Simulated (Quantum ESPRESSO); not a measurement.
Input of a Quantum ESPRESSO 7.5 run:

The input pw.in:

```
&CONTROL
  calculation = 'scf'
  prefix = 'pwscf'
  outdir = './tmp'
  pseudo_dir = './pseudo'
  tprnfor = .true.
  tstress = .true.
  disk_io = 'low'
/
&SYSTEM
  ibrav = 0
  nat = 3
  ntyp = 2
  ecutwfc = 45
  ecutrho = 360
  nbnd = 33
  input_dft = 'pbe'
  occupations = 'smearing'
  smearing = 'gaussian'
  degauss = 0.00734986
  vdw_corr = 'grimme-d3'
  dftd3_version = 3
  nosym = .true.
/
&ELECTRONS
  conv_thr = 6d-10
  electron_maxstep = 120
  mixing_beta = 0.5
/
ATOMIC_SPECIES
Zn    65.3800 zn_lda_v1.uspp.F.UPF
W    183.8400 w_lda_v1.2.uspp.F.UPF
CELL_PARAMETERS angstrom
   3.8382718900    0.0000000000    0.0000000000
  -1.9191359400    3.3240409600    0.0000000000
   0.0000000000    0.0000000000    3.9770079000
ATOMIC_POSITIONS crystal
Zn     0.0000000000    0.0000000000    0.5000000000
W      0.3333333300    0.6666666700    0.5000000000
W      0.6666666700    0.3333333300    0.5000000000
K_POINTS automatic
8 8 7 1 1 1
```

File pp_density.in:

```
&INPUTPP
  prefix = 'pwscf'
  outdir = './tmp'
  filplot = 'density.dat'
  plot_num = 0
/
&PLOT
  nfile = 1
  filepp(1) = 'density.dat'
  iflag = 3
  output_format = 6
  fileout = 'density.cube'
/
```

pp_potential.in

```
&INPUTPP
  prefix = 'pwscf'
  outdir = './tmp'
  filplot = 'potential.dat'
  plot_num = 11
/
&PLOT
  nfile = 1
  filepp(1) = 'potential.dat'
  iflag = 3
  output_format = 6
  fileout = 'potential.cube'
/
```

pp_potential_ks.in

```
&INPUTPP
  prefix = 'pwscf'
  outdir = './tmp'
  filplot = 'potential_ks.dat'
  plot_num = 1
/
&PLOT
  nfile = 1
  filepp(1) = 'potential_ks.dat'
  iflag = 3
  output_format = 6
  fileout = 'potential_ks.cube'
/
```

Potentials or basis: GBRV 1.5 LDA.

Run with:

```bash
$ OMP_NUM_THREADS=1 pw.x -in pw.in > pw.out
$ OMP_NUM_THREADS=1 pp.x -in pp_density.in > pp_density.out
$ OMP_NUM_THREADS=1 pp.x -in pp_potential.in > pp_potential.out
$ OMP_NUM_THREADS=1 pp.x -in pp_potential_ks.in > pp_potential_ks.out
```

Problem. Predict the largest force.

Solution. 0.013 eV/Å.

Problem. What does it give for the pressure?

Solution. 111.2 GPa.

Problem. Estimate the band gap on the k mesh.

Solution. None (metal or under the smearing width).

Stress tensor (GPa, compression positive):
```
176.14   0.06   0.00
  0.06 176.21   0.00
  0.00   0.00 -18.69
```

Caveat: the potentials were made for another functional, which shifts forces and pressure; the pressure on the cell as given is tens of GPa; pairwise dispersion overbinds metals, which lowers pressure and volume. The run has no spin-orbit coupling, so splittings on W are missing.

The Quantum ESPRESSO run behind this (3 atoms in its input) took 3.1 min of wall time on one thread of Intel Xeon Platinum 8488C (Sapphire Rapids). The host was shared, so the time is rough.
